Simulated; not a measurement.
# CuSn2: one candidate of a structure search

Aim: relax a trial structure of CuSn2 and see where it ends.

Program: an electronic-structure code. Level of theory: DFT PBE, scalar-relativistic, plane waves, PAW. These are calculated values, not measurements.

## Step 1: The system as given

The structure is hexagonal, space group P-6m2 (No. 187). Conventional cell: a = 3.591 Å, b = 3.591 Å, c = 12.346 Å, α = 90.00°, β = 90.00°, γ = 120.00°. Cu (site symmetry 3m) is surrounded by 6 Sn at 2.92 Å. Around Sn (site symmetry 3m) lie 3 Cu at 2.92 Å and 3 Sn at 2.92 Å. Around Sn (site symmetry -6m2) lie 6 Cu at 2.92 Å. Around Sn (site symmetry -6m2) lie 6 Sn at 2.92 Å.

Coordinates:

```xyz
6
Lattice="3.5905 0.0000 0.0000 -1.7953 3.1095 0.0000 0.0000 0.0000 12.3459" Properties=species:S:1:pos:R:3 pbc="T T T"
Cu    1.7953    1.0365   10.2883
Cu    1.7953    1.0365    2.0577
Sn    0.0000    2.0730    8.2306
Sn    0.0000    2.0730    0.0000
Sn    0.0000    2.0730    4.1153
Sn    1.7953    1.0365    6.1730
```


## Step 2: A first look at the guess

Input file input.yaml:

```yaml
crystal:
  lattice:
    - [3.59051829, 0.0, 0.0]
    - [-1.79525915, 3.10948005, 0.0]
    - [0.0, 0.0, 12.34592584]
  atoms:
    - { symbol: Cu, position: [0.66666667, 0.33333333, 0.83333333] }
    - { symbol: Cu, position: [0.66666667, 0.33333333, 0.16666667] }
    - { symbol: Sn, position: [0.33333333, 0.66666667, 0.66666667] }
    - { symbol: Sn, position: [0.33333333, 0.66666667, 0.0] }
    - { symbol: Sn, position: [0.33333333, 0.66666667, 0.33333333] }
    - { symbol: Sn, position: [0.66666667, 0.33333333, 0.5] }
basis:
  ecutwfc: 420
kpoints:
  mp_grid: { grid: [6, 6, 2] }
hamiltonian:
  xc: pbe
scf:
  occupations: { method: gaussian, width: 0.1 }
  lower_state_search: "off"
output:
  forces: true
  stress: true
  eigenvalues: true
```

Command:

```console
dft run input.yaml --threads 1 --pin off --max-ram 2560MiB --backend cpu --events-out ev --progress --plain --runs-dir out
```

Output (excerpt; [...] marks lines left out):

```text
Warning: RAYON_NUM_THREADS=1 ignored (pool sized by the plan → 1); use --threads N
[...]
Pseudopotentials: kind: paw
Pseudopotential: Cu, paw, valence charge 19, recommended cutoff 420 eV (normal), Cu.paw
Pseudopotential: Sn, paw, valence charge 14, recommended cutoff 420 eV (normal), Sn.paw
Functional definition: PBE
[...]
Crystal: 6 atoms, lattice volume = 137.838 Å³
Basis set: ecut = 420 eV, 2639 PW (Γ), exchange–correlation on 48×48×180 points (8 copies of the dense FFT grid, shifted against one another)
Bands: 57, of which v1, the nominal top of the filled ones, is band 47 counted from 1 (46 counted from 0)
Symmetry: 12 space group operations
Space group: P-6m2 (ITA 187), of the structure as read, at distance tolerance 5.2e-5 Å
k-points: 14 of 72 (time reversal used)
[...]
SCF iter   1: F=—  HF=-37345.032161 eV  |F-HF|=—  |Δ(HF+E_count)|=         —  Δρ=3.42e-3  dr2=2.63e-1  ethr=1.77e-3  ⟨swp⟩=7.9  Hψ=3334  notcnv=0  defer=5
[...]
SCF iter   8: F=-37345.017010 eV  HF=-37345.017010 eV  |F-HF|=8.21e-8  |Δ(HF+E_count)|=   1.19e-7  Δρ=5.85e-6  dr2=9.76e-8  ethr=1.06e-10  ⟨swp⟩=8.4  Hψ=3516  notcnv=0
[...]
SCF converged after 8 iterations
Free energy (F): -37345.017010 eV
[...]
E sigma→0 (E₀):  -37345.001065 eV
Entropy (-TS):   -0.031889 eV (-5.315 meV/atom)
Fermi energy:    11.307600 eV
[...]
--- Forces (eV/Å), atoms counted from 1 ---
  atom   1  Cu    -0.00000000    -0.00000000    -0.10360692
  atom   2  Cu     0.00000000    -0.00000000     0.10360692
  atom   3  Sn    -0.00000000    -0.00000000     2.17407689
  atom   4  Sn    -0.00000000    -0.00000000     0.00000000
  atom   5  Sn    -0.00000000    -0.00000000    -2.17407689
  atom   6  Sn    -0.00000000     0.00000000     0.00000000
[...]
--- Stress (GPa, compression-positive) ---
        2.188650       0.000000       0.000000
        0.000000       2.188650       0.000000
        0.000000       0.000000       1.510179
  P = ⅓ Tr σ = 1.9625 GPa (19.625 kbar)
--- Band table (eV; the first three rows and the last of 14) ---
[...]
```

It took 10 s on 1 thread of Arm Neoverse V1, shared host; peak memory 0.38 GiB.

From the probe: pressure 2.0 GPa, largest force 2.17 eV/Å, gap on this mesh none (metal). A guess like this is first relaxed loosely on the coarse mesh.

## Step 3: A loose first relaxation

input.yaml: that of step 2 with these lines changed.

```diff
@@ -25 +25,6 @@
   eigenvalues: true
+relax:
+  adjacent_minimum: "off"
+  f_tol: 0.04
+  max_steps: 70
+  cell: { stress_tol: 0.4 }
```

Command:

```console
dft run input.yaml --threads 1 --pin off --max-ram 2560MiB --backend cpu --events-out ev --progress --plain --runs-dir out
```

Output:

```text
Warning: RAYON_NUM_THREADS=1 ignored (pool sized by the plan → 1); use --threads N
Engine: dft, aarch64-unknown-linux-gnu
[... 4 set-up lines as earlier in the session ...]
  parameter kappa = 0.804
  parameter beta = 0.06672455060314922
  exchange = pbe_x(kappa = kappa, mu = beta*pi^2/3)
  correlation = pbe_c(beta = beta)
Crystal: 6 atoms, lattice volume = 137.838 Å³
Basis set: ecut = 420 eV, 2639 PW (Γ), exchange–correlation on 48×48×180 points (8 copies of the dense FFT grid, shifted against one another)
Bands: 57, of which v1, the nominal top of the filled ones, is band 47 counted from 1 (46 counted from 0)
[... 2 set-up lines as earlier in the session ...]
k-points: 14 of 72 (time reversal used)
Non-local potential: Cu, projectors of the file, l = 0: 3, l = 1: 2, l = 2: 3, l = 3: 1
Non-local potential: Sn, projectors of the file, l = 0: 2, l = 1: 2, l = 2: 2, l = 3: 2
PAW form: soft (Blöchl's): semilocal exchange-correlation on the pseudo side does not see the compensation charge
PAW one-centre angular grid: Cu, 590 points (default); XC on 64 Gauss nodes
PAW one-centre angular grid: Sn, 590 points (default); XC on 64 Gauss nodes
Initial density: superposition of atomic densities (neutral atoms: chi_scale 0, normalization atom), corrected by the library's trained network
Initial wavefunctions: pseudopotential atomic-orbital guess
Functional: x = pbe(κ = 0.804, μ = 0.2195149727645171), c = pbe(β = 0.06672455060314922)
SCF iter   1: F=—  HF=-37345.032161 eV  |F-HF|=—  |Δ(HF+E_count)|=         —  Δρ=3.42e-3  dr2=2.63e-1  ethr=1.77e-3  ⟨swp⟩=7.9  Hψ=3334  notcnv=0  defer=5
preconditioner: auto → Kerker (q_TF=auto, 2.560 Å⁻¹)  [metal: Δε(μ)=0.056 eV  Ē_g=16.174 eV  σ=0.100 eV  W_gap=0.31  n_scr=52 (ndim 8)  ℏωp=27.9 eV  f_vac=0.000  D(μ)=5.84/eV (n_scr^D=52)]
SCF iter   2: F=—  HF=-37345.023877 eV  |F-HF|=—  |Δ(HF+E_count)|=   8.28e-3  Δρ=2.20e-3  dr2=1.16e-1  ethr=2.80e-4  ⟨swp⟩=1.0  Hψ=924  notcnv=0  defer=5
SCF iter   3: F=—  HF=-37345.017046 eV  |F-HF|=—  |Δ(HF+E_count)|=   6.83e-3  Δρ=4.62e-4  dr2=5.25e-4  ethr=1.24e-4  ⟨swp⟩=1.2  Hψ=750  notcnv=0  defer=5
SCF iter   4: F=—  HF=-37345.017027 eV  |F-HF|=—  |Δ(HF+E_count)|=   1.95e-5  Δρ=3.13e-4  dr2=2.00e-4  ethr=5.58e-7  ⟨swp⟩=2.1  Hψ=1078  notcnv=0  defer=5
SCF iter   5: F=—  HF=-37345.017016 eV  |F-HF|=—  |Δ(HF+E_count)|=   1.06e-5  Δρ=3.19e-4  dr2=1.31e-4  ethr=2.13e-7  ⟨swp⟩=2.0  Hψ=983  notcnv=0  defer=5
SCF iter   6: F=—  HF=-37345.017002 eV  |F-HF|=—  |Δ(HF+E_count)|=   1.42e-5  Δρ=4.11e-5  dr2=4.23e-6  ethr=1.39e-7  ⟨swp⟩=2.0  Hψ=915  notcnv=0  defer=5
SCF iter   7: F=—  HF=-37345.017010 eV  |F-HF|=—  |Δ(HF+E_count)|=   8.10e-6  Δρ=2.84e-5  dr2=1.17e-6  ethr=4.50e-9  ⟨swp⟩=2.0  Hψ=1380  notcnv=0  defer=5
SCF iter   8: F=-37345.017010 eV  HF=-37345.017010 eV  |F-HF|=8.22e-8  |Δ(HF+E_count)|=   1.19e-7  Δρ=5.85e-6  dr2=9.75e-8  ethr=1.06e-10  ⟨swp⟩=9.6  Hψ=3767  notcnv=0
SCF 1 converged in 8 iterations: F = -37345.017010 eV  dr2 = 9.75e-8
relax step   1: F+E_penalty+E_count = -37345.01700962 eV  Δ(F+E_penalty+E_count) = +0.000e0 eV  max|allowed force component| = 2.174e0 eV/Å  Δτ_max = 0.0000 Å  P = +1.962 GPa  Ω = 137.838 Å³  (8 SCF iters, dr2 threshold 1.00e-7 eV, accepted)
Crystal: 6 atoms, lattice volume = 140.287 Å³
Basis set: ecut = 420 eV, 2705 PW (Γ), exchange–correlation on 48×48×180 points (8 copies of the dense FFT grid, shifted against one another)
Initial density: handed on by an earlier stage of this run
Initial wavefunctions: those handed on with the density
iter 1 solved again at ethr=1.92e-4 eV; its pass at ethr=3.10e-3 eV (dr2=1.81e-1 eV) is discarded
SCF iter   1: F=—  HF=-37345.721329 eV  |F-HF|=—  |Δ(HF+E_count)|=         —  Δρ=6.50e-3  dr2=1.74e-1  ethr=1.92e-4  ⟨swp⟩=1.2  Hψ=3936  notcnv=0
preconditioner: auto → Resta (q_TF=auto, 2.552 Å⁻¹)  ε∞=4.0  [insulator: Δε(μ)=0.141 eV  Ē_g=16.085 eV  σ=0.100 eV  W_gap=0.67  n_scr=52 (ndim 8)  ℏωp=27.7 eV  f_vac=0.000  D(μ)=2.23/eV (n_scr^D=6)  ε∞_Penn≈4.0]
SCF iter   2: F=—  HF=-37345.704488 eV  |F-HF|=—  |Δ(HF+E_count)|=   1.68e-2  Δρ=3.55e-3  dr2=2.62e-2  ethr=1.85e-4  ⟨swp⟩=2.1  Hψ=850  notcnv=0
SCF iter   3: F=—  HF=-37345.701531 eV  |F-HF|=—  |Δ(HF+E_count)|=   2.96e-3  Δρ=1.92e-3  dr2=1.09e-2  ethr=2.79e-5  ⟨swp⟩=1.9  Hψ=907  notcnv=0
SCF iter   4: F=—  HF=-37345.700648 eV  |F-HF|=—  |Δ(HF+E_count)|=   8.83e-4  Δρ=3.93e-4  dr2=1.91e-4  ethr=1.16e-5  ⟨swp⟩=1.2  Hψ=800  notcnv=0
SCF iter   5: F=—  HF=-37345.700701 eV  |F-HF|=—  |Δ(HF+E_count)|=   5.26e-5  Δρ=2.22e-4  dr2=4.35e-5  ethr=2.03e-7  ⟨swp⟩=2.0  Hψ=1449  notcnv=0
SCF iter   6: F=—  HF=-37345.700692 eV  |F-HF|=—  |Δ(HF+E_count)|=   8.28e-6  Δρ=7.97e-5  dr2=7.71e-6  ethr=4.63e-8  ⟨swp⟩=2.0  Hψ=1439  notcnv=0
SCF iter   7: F=-37345.700691 eV  HF=-37345.700692 eV  |F-HF|=1.36e-7  |Δ(HF+E_count)|=   6.98e-7  Δρ=1.34e-5  dr2=3.99e-7  ethr=6.38e-10  ⟨swp⟩=6.4  Hψ=3658  notcnv=0
the search or the solves at the SCF's close seem to have found levels that the self-consistency loop had missed (the run counts 1). By its estimate they hold under 1e-12 electrons; where the run keeps them, the occupations were computed again with them
SCF 2 converged in 7 iterations: F = -37345.700691 eV  dr2 = 3.99e-7
relax step   2: F+E_penalty+E_count = -37345.70069142 eV  Δ(F+E_penalty+E_count) = -6.837e-1 eV  max|allowed force component| = 1.167e0 eV/Å  Δτ_max = 0.1989 Å  P = -0.613 GPa  Ω = 140.287 Å³  energy of the carried Pulay correction = -7.414e-4 eV  (7 SCF iters, dr2 threshold 6.00e-7 eV, accepted)
Crystal: 6 atoms, lattice volume = 135.264 Å³
Basis set: ecut = 420 eV, 2591 PW (Γ), exchange–correlation on 48×48×180 points (8 copies of the dense FFT grid, shifted against one another)
iter 1 solved again at ethr=6.93e-4 eV; its pass at ethr=3.10e-3 eV (dr2=6.51e-1 eV) is discarded
SCF iter   1: F=—  HF=-37346.068317 eV  |F-HF|=—  |Δ(HF+E_count)|=         —  Δρ=1.63e-2  dr2=6.52e-1  ethr=6.93e-4  ⟨swp⟩=1.4  Hψ=3764  notcnv=0
preconditioner: auto → Kerker (q_TF=auto, 2.568 Å⁻¹)  [metal: Δε(μ)=0.083 eV  Ē_g=16.185 eV  σ=0.100 eV  W_gap=0.44  n_scr=52 (ndim 8)  ℏωp=28.2 eV  f_vac=0.000  D(μ)=3.58/eV (n_scr^D=26)]
SCF iter   2: F=—  HF=-37346.013885 eV  |F-HF|=—  |Δ(HF+E_count)|=   5.44e-2  Δρ=6.37e-3  dr2=3.24e-1  ethr=6.93e-4  ⟨swp⟩=2.0  Hψ=918  notcnv=0
SCF iter   3: F=—  HF=-37345.992599 eV  |F-HF|=—  |Δ(HF+E_count)|=   2.13e-2  Δρ=3.96e-3  dr2=6.48e-2  ethr=3.44e-4  ⟨swp⟩=2.0  Hψ=920  notcnv=0  defer=6
SCF iter   4: F=—  HF=-37345.986506 eV  |F-HF|=—  |Δ(HF+E_count)|=   6.09e-3  Δρ=1.53e-3  dr2=6.09e-3  ethr=6.89e-5  ⟨swp⟩=1.9  Hψ=965  notcnv=0  defer=6
SCF iter   5: F=—  HF=-37345.986040 eV  |F-HF|=—  |Δ(HF+E_count)|=   4.66e-4  Δρ=1.39e-4  dr2=9.07e-5  ethr=6.48e-6  ⟨swp⟩=1.4  Hψ=749  notcnv=0  defer=6
SCF iter   6: F=—  HF=-37345.986073 eV  |F-HF|=—  |Δ(HF+E_count)|=   3.36e-5  Δρ=7.00e-5  dr2=1.19e-5  ethr=9.65e-8  ⟨swp⟩=2.0  Hψ=982  notcnv=0  defer=6
SCF iter   7: F=—  HF=-37345.986071 eV  |F-HF|=—  |Δ(HF+E_count)|=   2.61e-6  Δρ=2.77e-5  dr2=1.47e-6  ethr=1.27e-8  ⟨swp⟩=2.0  Hψ=1191  notcnv=0  defer=6
SCF iter   8: F=-37345.986071 eV  HF=-37345.986071 eV  |F-HF|=3.92e-7  |Δ(HF+E_count)|=   1.50e-7  Δρ=9.72e-6  dr2=5.49e-7  ethr=6.38e-10  ⟨swp⟩=10.6  Hψ=3594  notcnv=0
SCF 3 converged in 8 iterations: F = -37345.986071 eV  dr2 = 5.49e-7
relax step   3: F+E_penalty+E_count = -37345.98607064 eV  Δ(F+E_penalty+E_count) = -2.854e-1 eV  max|allowed force component| = 6.936e-1 eV/Å  Δτ_max = 0.1676 Å  P = +1.250 GPa  Ω = 135.264 Å³  energy of the carried Pulay correction = +7.936e-4 eV  (8 SCF iters, dr2 threshold 6.00e-7 eV, accepted)
[... 13 lines left out ...]
relax step   4: F+E_penalty+E_count = -37346.13682209 eV  Δ(F+E_penalty+E_count) = -1.508e-1 eV  max|allowed force component| = 1.395e-1 eV/Å  Δτ_max = 0.1946 Å  P = +1.470 GPa  Ω = 135.113 Å³  energy of the carried Pulay correction = +8.405e-4 eV  (8 SCF iters, dr2 threshold 6.00e-7 eV, accepted)
[... 12 lines left out ...]
relax step   5: F+E_penalty+E_count = -37346.15528734 eV  Δ(F+E_penalty+E_count) = -1.847e-2 eV  max|allowed force component| = 6.229e-2 eV/Å  Δτ_max = 0.0116 Å  P = +0.142 GPa  Ω = 137.636 Å³  energy of the carried Pulay correction = +6.167e-5 eV  (7 SCF iters, dr2 threshold 6.00e-7 eV, accepted)
[... 10 lines left out ...]
relax step   6: F+E_penalty+E_count = -37346.15848606 eV  Δ(F+E_penalty+E_count) = -3.199e-3 eV  max|allowed force component| = 3.067e-2 eV/Å  Δτ_max = 0.0120 Å  P = -0.097 GPa  Ω = 137.817 Å³  energy of the carried Pulay correction = +6.317e-6 eV  (6 SCF iters, dr2 threshold 6.00e-7 eV, accepted)
Initial wavefunctions: pseudopotential atomic-orbital guess (no wavefunctions were taken with the density)
iter 1 solved again at ethr=1.41e-7 eV; its pass at ethr=3.10e-3 eV (dr2=1.33e-4 eV) is discarded
SCF iter   1: F=—  HF=-37346.157141 eV  |F-HF|=—  |Δ(HF+E_count)|=         —  Δρ=4.85e-4  dr2=7.70e-6  ethr=1.41e-7  ⟨swp⟩=3.2  Hψ=5259  notcnv=0
preconditioner: auto → Kerker (q_TF=auto, 2.560 Å⁻¹)  [metal: Δε(μ)=0.054 eV  Ē_g=16.160 eV  σ=0.100 eV  W_gap=0.28  n_scr=52 (ndim 8)  ℏωp=27.9 eV  f_vac=0.000  D(μ)=2.91/eV (n_scr^D=8)]
SCF iter   2: F=—  HF=-37346.158356 eV  |F-HF|=—  |Δ(HF+E_count)|=   1.21e-3  Δρ=2.47e-4  dr2=2.36e-6  ethr=8.19e-9  ⟨swp⟩=1.5  Hψ=882  notcnv=0
SCF iter   3: F=—  HF=-37346.158759 eV  |F-HF|=—  |Δ(HF+E_count)|=   4.03e-4  Δρ=2.63e-5  dr2=3.71e-7  ethr=2.51e-9  ⟨swp⟩=2.0  Hψ=995  notcnv=0
SCF iter   4: F=—  HF=-37346.158761 eV  |F-HF|=—  |Δ(HF+E_count)|=   1.31e-6  Δρ=2.37e-6  dr2=6.46e-9  ethr=3.94e-10  ⟨swp⟩=2.0  Hψ=1423  notcnv=0
iter 5 did not close the SCF: its close was put off for the readings that it lacked (scf_convergence_deferred on its scf_iter line)
SCF iter   5: F=-37346.158761 eV  HF=-37346.158761 eV  |F-HF|=3.03e-9  |Δ(HF+E_count)|=   3.04e-9  Δρ=1.58e-6  dr2=2.56e-9  ethr=6.87e-12  ⟨swp⟩=2.9  Hψ=1472  notcnv=0
SCF iter   6: F=-37346.158761 eV  HF=-37346.158761 eV  |F-HF|=1.67e-10  |Δ(HF+E_count)|=   4.17e-9  Δρ=3.44e-7  dr2=2.31e-10  ethr=2.72e-12  ⟨swp⟩=4.0  Hψ=2784  notcnv=0
SCF 7 converged in 6 iterations: F = -37346.158761 eV  dr2 = 2.31e-10
relax step   7: F+E_penalty+E_count = -37346.15876053 eV  Δ(F+E_penalty+E_count) = -2.745e-4 eV  max|allowed force component| = 3.047e-2 eV/Å  Δτ_max = 0.0000 Å  P = -0.097 GPa  Ω = 137.817 Å³  stress off target by 1.08e-1 GPa  SCF on the basis re-selected at this cell (its energy is not comparable with the rows above)  (6 SCF iters)
basis re-selected at this cell: Δ(F+E_penalty+E_count) = -2.745e-4 eV, ΔP = -0.000 GPa vs the last step (what re-selecting the basis moved, of the pressure what is left beyond the Pulay correction that the steps carried, after the strain that the cell walked since its last selection, with what the two solves' SCF thresholds leave and, on support functions, any second-order correction that the steps lacked; it is no measure of the basis error at this ecutwfc). This SCF's stress stands 1.08e-1 GPa from its target on what of the cell is left free (relax.cell.stress_tol is 4.00e-1 GPa) and its largest allowed force component is 3.05e-2 eV/Å (relax.f_tol is 4.00e-2 eV/Å): within both
SCF converged after 6 iterations
Free energy (F): -37346.158761 eV
Harris-Foulkes:  -37346.158761 eV  (|F-HF|=1.67e-10)
Internal energy: -37346.144233 eV  (E = F + TS)
E sigma→0 (E₀):  -37346.151497 eV
Entropy (-TS):   -0.014528 eV (-2.421 meV/atom)
Fermi energy:    11.294981 eV
--- Per-component energies (eV) ---
  E_band       = -1230.164959
  E_kinetic    = 1343.740057
  E_local      = -16454.203928  (includes V_loc(G=0)·N_el)
  E_nonlocal   = 657.284441
  E_hartree    = 8084.346648
  E_xc         = -1707.748283
  E_vxc        = -612.698865  (∫ρ·V_xc dr)
  E_paw        = -19874.916987  (= ΣΔE_a)
  E_vpaw       = -2332.979958  (= ΣTr[D̂ρ^β])
  E_aug_tail   = 0.000536  (compensation charges beyond the density's cutoff)
  E_ewald      = -9394.646716
  E_smearing   = -0.014528  (= −TS)
  E_closure    = 0.000000  (closes the sum)
  Σ components = -37346.158761   (vs F -37346.158761, Δ=0.00e0)
--- Forces (eV/Å), atoms counted from 1 ---
  atom   1  Cu     0.00000000    -0.00000000    -0.01633659
  atom   2  Cu     0.00000000    -0.00000000     0.01633659
  atom   3  Sn     0.00000000    -0.00000000    -0.03046942
  atom   4  Sn     0.00000000    -0.00000000     0.00000000
  atom   5  Sn     0.00000000    -0.00000000     0.03046942
  atom   6  Sn    -0.00000000     0.00000000     0.00000000
  max |Σ_I F_I| component: 3.70e-16 eV/Å
--- Stress (GPa, compression-positive) ---
       -0.091349       0.000000       0.000000
        0.000000      -0.091349       0.000000
        0.000000       0.000000      -0.108273
  P = ⅓ Tr σ = -0.0970 GPa (-0.970 kbar)
--- Band table (eV; the first three rows and the last of 14) ---
  k-point 0: bands = ["-101.4763", "-101.4763", "-58.9210", "-58.9209", "-58.8275", "-58.8275", "-58.8275", "-58.8275", "-10.2591", "-10.2563", "-10.2563", "-10.2073", "-10.2073", "-10.1463", "-10.1463", "-10.1399", "-10.1399", "-10.1278", "-10.1201", "-10.1201", "-10.1190", "-10.0703", "-10.0670", "-10.0670", "-10.0619", "-10.0619", "-10.0392", "-10.0392", "0.6080", "1.4218", "1.5270", "3.5312", "5.6888", "7.8126", "8.2410", "8.2410", "8.2931", "8.2996", "8.2996", "8.3029", "8.3029", "8.3725", "8.3725", "9.4038", "10.1793", "15.4094", "16.2597", "16.2597", "16.9525", "16.9525", "16.9950", "16.9950", "17.2962", "17.8575", "17.8575", "19.9480", "19.9583"]
  k-point 1: bands = ["-101.4763", "-101.4763", "-58.9210", "-58.9209", "-58.8275", "-58.8275", "-58.8275", "-58.8275", "-10.2591", "-10.2563", "-10.2563", "-10.2073", "-10.2073", "-10.1463", "-10.1463", "-10.1399", "-10.1399", "-10.1271", "-10.1201", "-10.1201", "-10.1197", "-10.0702", "-10.0681", "-10.0681", "-10.0607", "-10.0607", "-10.0394", "-10.0394", "0.8256", "0.8324", "2.1990", "2.9985", "6.6465", "7.1064", "8.2410", "8.2410", "8.2632", "8.2996", "8.2996", "8.3029", "8.3029", "8.3725", "8.3725", "8.5480", "11.8184", "13.7244", "16.4162", "16.4162", "16.4982", "16.4982", "17.4782", "17.4782", "17.6797", "17.6797", "19.0906", "19.9794", "19.9794"]
  k-point 2: bands = ["-101.4763", "-101.4763", "-58.9210", "-58.9209", "-58.8278", "-58.8278", "-58.8276", "-58.8276", "-10.2664", "-10.2425", "-10.2318", "-10.2202", "-10.2090", "-10.1510", "-10.1483", "-10.1262", "-10.1213", "-10.1190", "-10.1091", "-10.0994", "-10.0942", "-10.0777", "-10.0752", "-10.0701", "-10.0621", "-10.0531", "-10.0526", "-10.0423", "1.0697", "1.8708", "1.9806", "3.9383", "6.1521", "7.9067", "8.1293", "8.1536", "8.2411", "8.2633", "8.2635", "8.3242", "8.3421", "8.3631", "8.4061", "10.0520", "10.4700", "13.1208", "13.7454", "13.7961", "14.9099", "15.4714", "15.8062", "15.8557", "15.8578", "17.5019", "17.5601", "17.9224", "18.2065"]
  k-point 13: bands = ["-101.4763", "-101.4763", "-58.9209", "-58.9208", "-58.8284", "-58.8283", "-58.8283", "-58.8283", "-10.2494", "-10.2382", "-10.2197", "-10.2114", "-10.2056", "-10.1137", "-10.1129", "-10.1086", "-10.0957", "-10.0942", "-10.0926", "-10.0809", "-10.0799", "-10.0765", "-10.0744", "-10.0700", "-10.0657", "-10.0523", "-10.0489", "-10.0012", "4.7177", "5.1390", "5.5842", "5.6037", "6.8776", "7.3870", "7.6778", "7.7709", "7.9575", "8.0921", "8.1570", "8.3440", "8.5722", "8.7328", "8.9489", "8.9658", "9.0945", "9.1926", "9.3247", "9.6290", "10.8155", "10.9210", "12.0834", "12.4500", "12.7459", "13.3713", "14.5554", "15.6706", "16.2370"]
--- Relaxed structure (6 steps of the walk, 6 accepted, 1 SCFs on fresh bases) ---
  F+E_penalty+E_count = -37346.15876053 eV   max|allowed force component| = 3.047e-2 eV/Å   (the final SCF, on the basis selected at the relaxed cell)
  cell:  # Å, volume = 137.8172 Å³
    - [3.4983790019255685, 2.812671999509033e-9, 0.0]
    - [-1.7491895033986296, 3.029685086327256, 0.0]
    - [0.0, 0.0, 13.002865218382128]
  atoms:
    - { symbol: Cu, position: [0.6666666666666666, 0.33333333333333337, 0.8546452916746861] }
    - { symbol: Cu, position: [0.6666666666666666, 0.33333333333333337, 0.1453547083253138] }
    - { symbol: Sn, position: [0.3333333333333332, 0.6666666666666665, 0.7112384157020551] }
    - { symbol: Sn, position: [0.3333333333333332, 0.6666666666666665, 3.5127448084055703e-19] }
    - { symbol: Sn, position: [0.3333333333333332, 0.6666666666666665, 0.28876158429794463] }
    - { symbol: Sn, position: [0.6666666666666666, 0.33333333333333337, 0.49999999999999994] }
```

It took 91 s on 1 thread of Arm Neoverse V1, shared host; peak memory 0.4 GiB.

Step by step:

| step | energy from step 1 (eV/cell) | largest force component (eV/Å) | pressure (GPa) | volume (Å³) |
| --- | --- | --- | --- | --- |
| 1 | 0.0000 | 2.1741 | 1.96 | 137.84 |
| 2 | -0.6837 | 1.1674 | -0.61 | 140.29 |
| 3 | -0.9691 | 0.6936 | 1.25 | 135.26 |
| 4 | -1.1198 | 0.1395 | 1.47 | 135.11 |
| 5 | -1.1383 | 0.0623 | 0.14 | 137.64 |
| 6 | -1.1415 | 0.0307 | -0.10 | 137.82 |
| 7 | -1.1418 | 0.0305 | -0.10 | 137.82 |

Step 1 is the start. Step 7 repeats the geometry before it on a plane-wave basis chosen anew for that cell, so its energy need not be comparable with the rows above.

|  | before | after | change |
| --- | --- | --- | --- |
| a (Å) | 3.591 | 3.498 | -2.6 % |
| b (Å) | 3.591 | 3.498 | -2.6 % |
| c (Å) | 12.346 | 13.003 | +5.3 % |
| volume (Å³/atom) | 22.97 | 22.97 | 0.0 % |
| shortest distance (Å) | 2.921 | 2.749 | -5.9 % |
| space group (0.01 Å) | P-6m2 | P-6m2 | same |

Forces and stress were held to the start's 12 operations: a distortion of lower symmetry was not tested.

(Continued in part 2 of 2.)
